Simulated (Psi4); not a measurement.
**TPSSh/cc-pVDZ run of BSiN2H5 (SMILES N[SiH]1BN1)**

What is the energy change on altering one bond length of BSiN2H5 at TPSSh/cc-pVDZ? 

Program for the calculation: Psi4 1.11.

6 further runs of the same task are left out: 6 that didn't finish. Runs told in other sessions of the task aren't counted.

**1. The molecule**

BSiN2H5: 9 atoms, total charge 0, spin state singlet. As SMILES, `N[SiH]1BN1`. Geometry: relaxed at PBE0-D4/def2-TZVP. This is one conformer, not always the lowest.

Bond lengths: N1–Si2 1.702 Å, Si2–B3 1.914 Å, Si2–N4 1.755 Å, B3–N4 1.389 Å, N1–H5 1.006 Å, N1–H6 1.005 Å, Si2–H7 1.482 Å, B3–H8 1.190 Å, N4–H9 1.011 Å. Some angles: N1–Si2–B3 127.2°, N1–Si2–N4 121.8°, B3–Si2–N4 44.2°, Si2–B3–N4 61.8°, Si2–N4–B3 74.0°, N1–Si2–H7 105.5°, B3–Si2–H7 127.1°, N4–Si2–H7 113.4°, Si2–N1–H5 122.6°, Si2–N1–H6 123.2°.

**2. A single-point energy at TPSSh/cc-pVDZ**

The input, job.json:

```json
{
  "schema_name": "qcschema_input",
  "schema_version": 1,
  "molecule": {
    "schema_name": "qcschema_molecule",
    "schema_version": 2,
    "symbols": ["N", "Si", "B", "N", "H", "H", "H", "H", "H"],
    "geometry": [-1.20526732, 3.00107406, 0.41233824, 0.48925009, 0.33164693, 1.00249971, -0.44200694, -3.07231673, 0.20824782, 1.22926684, -1.8360579, -1.39537377, -0.41819639, 4.73055141, 0.40232269, -2.95137426, 2.98066502, -0.33504844, 2.72347329, 1.17333095, 2.46647054, -1.40085398, -5.10679588, 0.21618467, 2.14294943, -2.28959217, -3.01014474],
    "molecular_charge": 0,
    "molecular_multiplicity": 1,
    "fix_symmetry": "c1",
    "fix_com": true,
    "fix_orientation": true
  },
  "driver": "energy",
  "model": {
    "method": "tpssh",
    "basis": "cc-pVDZ"
  },
  "keywords": {
    "reference": "rks",
    "puream": true,
    "e_convergence": 1e-09,
    "d_convergence": 1e-08,
    "scf_type": "pk",
    "dft_radial_points": 99,
    "dft_spherical_points": 590,
    "scf_properties": ["LOWDIN_CHARGES", "QUADRUPOLE", "MAYER_INDICES"]
  }
}
```

Launch:

```console
$ psi4 --qcschema job.json -n 1 --memory 2200MB
```

stdout:

```text
Psi4 1.11 release

   => Loading Basis Set <=

    Name: CC-PVDZ
    Role: ORBITAL
    Keyword: BASIS

         ---------------------------------------------------------
                                   SCF
                              RKS Reference
                        1 Threads,   2098 MiB Core
         ---------------------------------------------------------

  ==> Geometry <==

    Molecular point group: c1
    Full point group: C1

    Geometry (in Bohr), charge = 0, multiplicity = 1:

       Center              X                  Y                   Z               Mass
    ------------   -----------------  -----------------  -----------------  -----------------
         N           -1.205267320000     3.001074060000     0.412338240000    14.003074004430
         SI           0.489250090000     0.331646930000     1.002499710000    27.976926534650
         B           -0.442006940000    -3.072316730000     0.208247820000    11.009305360000
         N            1.229266840000    -1.836057900000    -1.395373770000    14.003074004430
         H           -0.418196390000     4.730551410000     0.402322690000     1.007825032230
         H           -2.951374260000     2.980665020000    -0.335048440000     1.007825032230
         H            2.723473290000     1.173330950000     2.466470540000     1.007825032230
         H           -1.400853980000    -5.106795880000     0.216184670000     1.007825032230
         H            2.142949430000    -2.289592170000    -3.010144740000     1.007825032230

  Running in c1 symmetry.

  Rotational constants: A =      0.51883  B =      0.13939  C =      0.13805 [cm^-1]
  Rotational constants: A =  15554.16492  B =   4178.75706  C =   4138.63699 [MHz]
  Nuclear repulsion =  149.962674471596983

  Charge       = 0
  Multiplicity = 1
  Electrons    = 38
  Nalpha       = 19
  Nbeta        = 19

  ==> Algorithm <==

  SCF Algorithm Type is PK.
  DIIS enabled.
  MOM disabled.
  Fractional occupation disabled.
  Guess Type is SAD.
  Energy threshold   = 1.00e-09
  Density threshold  = 1.00e-08
  Integral threshold = 1.00e-12

  ==> Primary Basis <==

  Basis Set: CC-PVDZ
    Blend: CC-PVDZ
    Number of shells: 41
    Number of basis functions: 85
    Number of Cartesian functions: 89
    Spherical Harmonics?: true
    Max angular momentum: 2

  ==> DFT Potential <==

   => LibXC <=

    Version 7.1.2

   => Composite Functional: TPSSH <=

    TPSSh Hyb-GGA Exchange-Correlation Functional

    Deriv               =              1
    GGA                 =           TRUE
    Meta                =           TRUE

    Exchange Hybrid     =           TRUE
    MP2 Hybrid          =          FALSE

   => Exchange Functionals <=

    0.9000   Tao, Perdew, Staroverov & Scuseria

   => Exact (HF) Exchange <=

    0.1000               HF

   => Correlation Functionals <=

    1.0000   Tao, Perdew, Staroverov & Scuseria

   => LibXC Density Thresholds  <==

    XC_HYB_MGGA_XC_TPSSH:  1.00E-15

   => Molecular Quadrature <=

    Radial Scheme          =       TREUTLER
    Pruning Scheme         =           NONE
    Nuclear Scheme         =       TREUTLER

    Blocking Scheme        =         OCTREE
    BS radius alpha        =              1
    Pruning alpha          =              1
    Radial Points          =             99
    Spherical Points       =            590
    Total Points           =         498664
    Total Blocks           =           3500
    Max Points             =            256
    Max Functions          =             85
    Weights Tolerance      =       1.00E-15

  ==> Integral Setup <==

  Using in-core PK algorithm.
   Calculation information:
      Number of atoms:                   9
      Number of AO shells:              41
      Number of primitives:            141
      Number of atomic orbitals:        89
      Number of basis functions:        85

      Integral cutoff                 1.00e-12
      Number of threads:                 1

  Performing in-core PK
  Using 13362680 doubles for integral storage.
  We computed 362493 shell quartets total.
  Whereas there are 371091 unique shell quartets.

  ==> DiskJK: Disk-Based J/K Matrices <==

    J tasked:                  Yes
    K tasked:                  Yes
    wK tasked:                  No
    Memory [MiB]:              398
    Schwarz Cutoff:          1E-12

  Cached 33.3% of DFT collocation blocks in 0.853 [GiB].

  Minimum eigenvalue in the overlap matrix is 3.0182985770E-03.
  Reciprocal condition number of the overlap matrix is 6.2507617251E-04.
    Using symmetric orthogonalization.

  ==> Pre-Iterations <==

  SCF Guess: Superposition of Atomic Densities via on-the-fly atomic UHF (no occupation information).

   -------------------------
    Irrep   Nso     Nmo
   -------------------------
     A         85      85
   -------------------------
    Total      85      85
   -------------------------

  ==> Iterations <==

                        Total Energy        Delta E     RMS |[F,P]|

   @RKS iter SAD:  -426.45426261637704   -4.26454e+02   0.00000e+00
   @RKS iter   1:  -426.43509911260156    1.91635e-02   1.19083e-02 ADIIS/DIIS
   @RKS iter   2:  -425.67858242023266    7.56517e-01   1.78868e-02 ADIIS/DIIS
   @RKS iter   3:  -426.87761527975255   -1.19903e+00   2.61207e-03 ADIIS/DIIS
   @RKS iter   4:  -426.89797023362399   -2.03550e-02   1.55084e-03 ADIIS/DIIS
   @RKS iter   5:  -426.90581697182688   -7.84674e-03   4.27009e-04 ADIIS/DIIS
   @RKS iter   6:  -426.90649530819167   -6.78336e-04   7.06685e-05 DIIS
   @RKS iter   7:  -426.90651849136168   -2.31832e-05   1.94937e-05 DIIS
   @RKS iter   8:  -426.90652036435102   -1.87299e-06   3.86163e-06 DIIS
   @RKS iter   9:  -426.90652043948938   -7.51384e-08   7.46157e-07 DIIS
   @RKS iter  10:  -426.90652044176369   -2.27431e-09   1.30726e-07 DIIS
   @RKS iter  11:  -426.90652044184378   -8.00924e-11   2.41426e-08 DIIS
   @RKS iter  12:  -426.90652044184571   -1.93268e-12   3.47143e-09 DIIS
  Energy and wave function converged.

  ==> Post-Iterations <==

   Electrons on quadrature grid:
      Ntotal   =   38.0000002922 ; deviation = 2.922e-07

    Orbital Energies [Eh]
    ---------------------

    Doubly Occupied:

       1A    -66.009226     2A    -14.249867     3A    -14.239528
       4A     -6.690302     5A     -5.224186     6A     -3.574158
       7A     -3.571808     8A     -3.570015     9A     -0.842719
      10A     -0.820995    11A     -0.554245    12A     -0.480046
      13A     -0.465478    14A     -0.410973    15A     -0.364578
      16A     -0.322306    17A     -0.282567    18A     -0.256564
      19A     -0.212914

    Virtual:

      20A     -0.008732    21A      0.040942    22A      0.055497
      23A      0.073977    24A      0.107430    25A      0.123426
      26A      0.137111    27A      0.161722    28A      0.175691
      29A      0.201200    30A      0.275560    31A      0.279664
      32A      0.308716    33A      0.333799    34A      0.378644
      35A      0.406195    36A      0.442983    37A      0.456005
      38A      0.503449    39A      0.515612    40A      0.561269
      41A      0.570649    42A      0.611888    43A      0.667790
      44A      0.683356    45A      0.728410    46A      0.751262
      47A      0.801948    48A      0.812679    49A      0.824819
      50A      0.832446    51A      0.843003    52A      0.876154
      53A      0.957196    54A      1.019867    55A      1.101592
      56A      1.167025    57A      1.179328    58A      1.227384
      59A      1.305626    60A      1.373131    61A      1.496827
      62A      1.536111    63A      1.561359    64A      1.581957
      65A      1.586126    66A      1.641772    67A      1.746664
      68A      1.752279    69A      1.799584    70A      1.909416
      71A      2.001333    72A      2.032453    73A      2.051604
      74A      2.081594    75A      2.110893    76A      2.201580
      77A      2.260161    78A      2.305469    79A      2.307424
      80A      2.475401    81A      2.498000    82A      2.591204
      83A      2.823476    84A      2.964202    85A      3.034410

    Final Occupation by Irrep:
              A
    DOCC [    19 ]
    NA   [    19 ]
    NB   [    19 ]

  @RKS Final Energy:  -426.90652044184571

   => Energetics <=

    Nuclear Repulsion Energy =            149.9626744715969835
    One-Electron Energy =                -884.2442852253077490
    Two-Electron Energy =                 344.2570988503194371
    DFT Exchange-Correlation Energy =     -36.8820085384543788
    Empirical Dispersion Energy =           0.0000000000000000
    VV10 Nonlocal Energy =                  0.0000000000000000
    Total Energy =                       -426.9065204418457142

Computation Completed

Properties will be evaluated at   0.000000,   0.000000,   0.000000 [a0]

Properties computed using the SCF density matrix

 Multipole Moments:

 ------------------------------------------------------------------------------------
     Multipole            Electronic (a.u.)      Nuclear  (a.u.)        Total (a.u.)
 ------------------------------------------------------------------------------------

 L = 1.  Multiply by 2.5417464519 to convert [e a0] to [Debye]
 Dipole X            :         -4.8509960            4.9034613            0.0524653
 Dipole Y            :          1.6799307           -1.0752542            0.6046765
 Dipole Z            :         -8.5622571            7.9347710           -0.6274860
 Magnitude           :                                                    0.8729977

 L = 2.  Multiply by 1.3450342976 to convert [e a0^2] to [Debye ang]
 Quadrupole XX       :        -70.4967360           47.9317629          -22.5649731
 Quadrupole XY       :         35.7674584          -37.3895954           -1.6221369
 Quadrupole XZ       :          8.0625097           -8.2949245           -0.2324148
 Quadrupole YY       :       -221.1848119          199.3391675          -21.8456444
 Quadrupole YZ       :        -36.9291686           37.6382795            0.7091109
 Quadrupole ZZ       :        -68.1168117           44.5718557          -23.5449560
 Traceless XX        :         49.4360506          -49.3491658            0.0868847
 Traceless YY        :       -101.2520254          102.0582388            0.8062134
 Traceless ZZ        :         51.8159749          -52.7090730           -0.8930981

 ------------------------------------------------------------------------------------
  Lowdin Charges: (a.u.)
   Center  Symbol    Alpha    Beta     Spin     Total
       1     N     3.55016  3.55016  0.00000 -0.10032
       2    SI     6.85487  6.85487  0.00000  0.29027
       3     B     2.65735  2.65735  0.00000 -0.31471
       4     N     3.44609  3.44609  0.00000  0.10781
       5     H     0.47516  0.47516  0.00000  0.04968
       6     H     0.47487  0.47487  0.00000  0.05026
       7     H     0.54014  0.54014  0.00000 -0.08027
       8     H     0.52145  0.52145  0.00000 -0.04290
       9     H     0.47992  0.47992  0.00000  0.04017

  Total alpha = 19.00000, Total beta = 19.00000, Total charge =  0.00000

  Mayer Bond Indices:

  Irrep: 1 Size: 9 x 9

                 1                   2                   3                   4                   5

    1     0.00000000000000     1.29261086217673    -0.00659109593690     0.02152246245708     0.96778338692662
    2     1.29261086217673     0.00000000000000     1.08191260293606     0.92544862621101     0.02346755961277
    3    -0.00659109593690     1.08191260293606     0.00000000000000     1.55546225793158     0.00865062336908
    4     0.02152246245708     0.92544862621101     1.55546225793158     0.00000000000000     0.00336900056314
    5     0.96778338692662     0.02346755961277     0.00865062336908     0.00336900056314     0.00000000000000
    6     0.97185894229796     0.02156140155702    -0.00214413600268     0.00165058743119     0.00671919327330
    7     0.00275201789463     0.92170041277753     0.01028397252878     0.00966468222590    -0.00168116001349
    8     0.00275061422887     0.01216714592276     0.92567854862181     0.00906365559978     0.00008941116141
    9     0.00408697730425     0.06435113730606     0.01313278486531     0.92733826513228     0.00049591536437

                 6                   7                   8                   9

    1     0.97185894229796     0.00275201789463     0.00275061422887     0.00408697730425
    2     0.02156140155702     0.92170041277753     0.01216714592276     0.06435113730606
    3    -0.00214413600268     0.01028397252878     0.92567854862181     0.01313278486531
    4     0.00165058743119     0.00966468222590     0.00906365559978     0.92733826513228
    5     0.00671919327330    -0.00168116001349     0.00008941116141     0.00049591536437
    6     0.00000000000000     0.01133663252318     0.00010578715269     0.00012242622464
    7     0.01133663252318     0.00000000000000     0.00018236425539     0.00035790977961
    8     0.00010578715269     0.00018236425539     0.00000000000000    -0.00088548641993
    9     0.00012242622464     0.00035790977961    -0.00088548641993     0.00000000000000

  Atomic Valences:

 #  #
 Irrep: 1
      1:    3.256774167349251
      2:    4.343219748499942
      3:    3.586385558313039
      4:    3.453519537551955
      5:    1.008893930257212
      6:    1.011210834457299
      7:    0.954596831971534
      8:    0.949152040522779
      9:    1.008999929556590

	total time  =         34 seconds =       0.57 minutes

    Psi4 run time: 0:00:34.82
```

The result, in JSON:

```text
{
 "driver": "energy",
 "model": {
  "method": "tpssh",
  "basis": "cc-pVDZ"
 },
 "success": true,
 "return_result": -426.9065204418457,
 "properties": {
  "calcinfo_nbasis": 85,
  "calcinfo_nmo": 85,
  "calcinfo_nalpha": 19,
  "calcinfo_nbeta": 19,
  "calcinfo_natom": 9,
  "nuclear_repulsion_energy": 149.96267447159698,
  "return_energy": -426.9065204418457,
  "scf_one_electron_energy": -884.2442852253077,
  "scf_two_electron_energy": 344.25709885031944,
  "scf_xc_energy": -36.88200853845438,
  "scf_dipole_moment": [0.0524652588574952, 0.6046765179561553, -0.6274860090967334],
  "scf_total_energy": -426.9065204418457,
  "scf_iterations": 12
 }
}
```

Wall time 36 s (1 thread of Intel Xeon 6975P-C (Granite Rapids), shared host); peak memory 1.3 GiB.

[end of part 1 of 2]
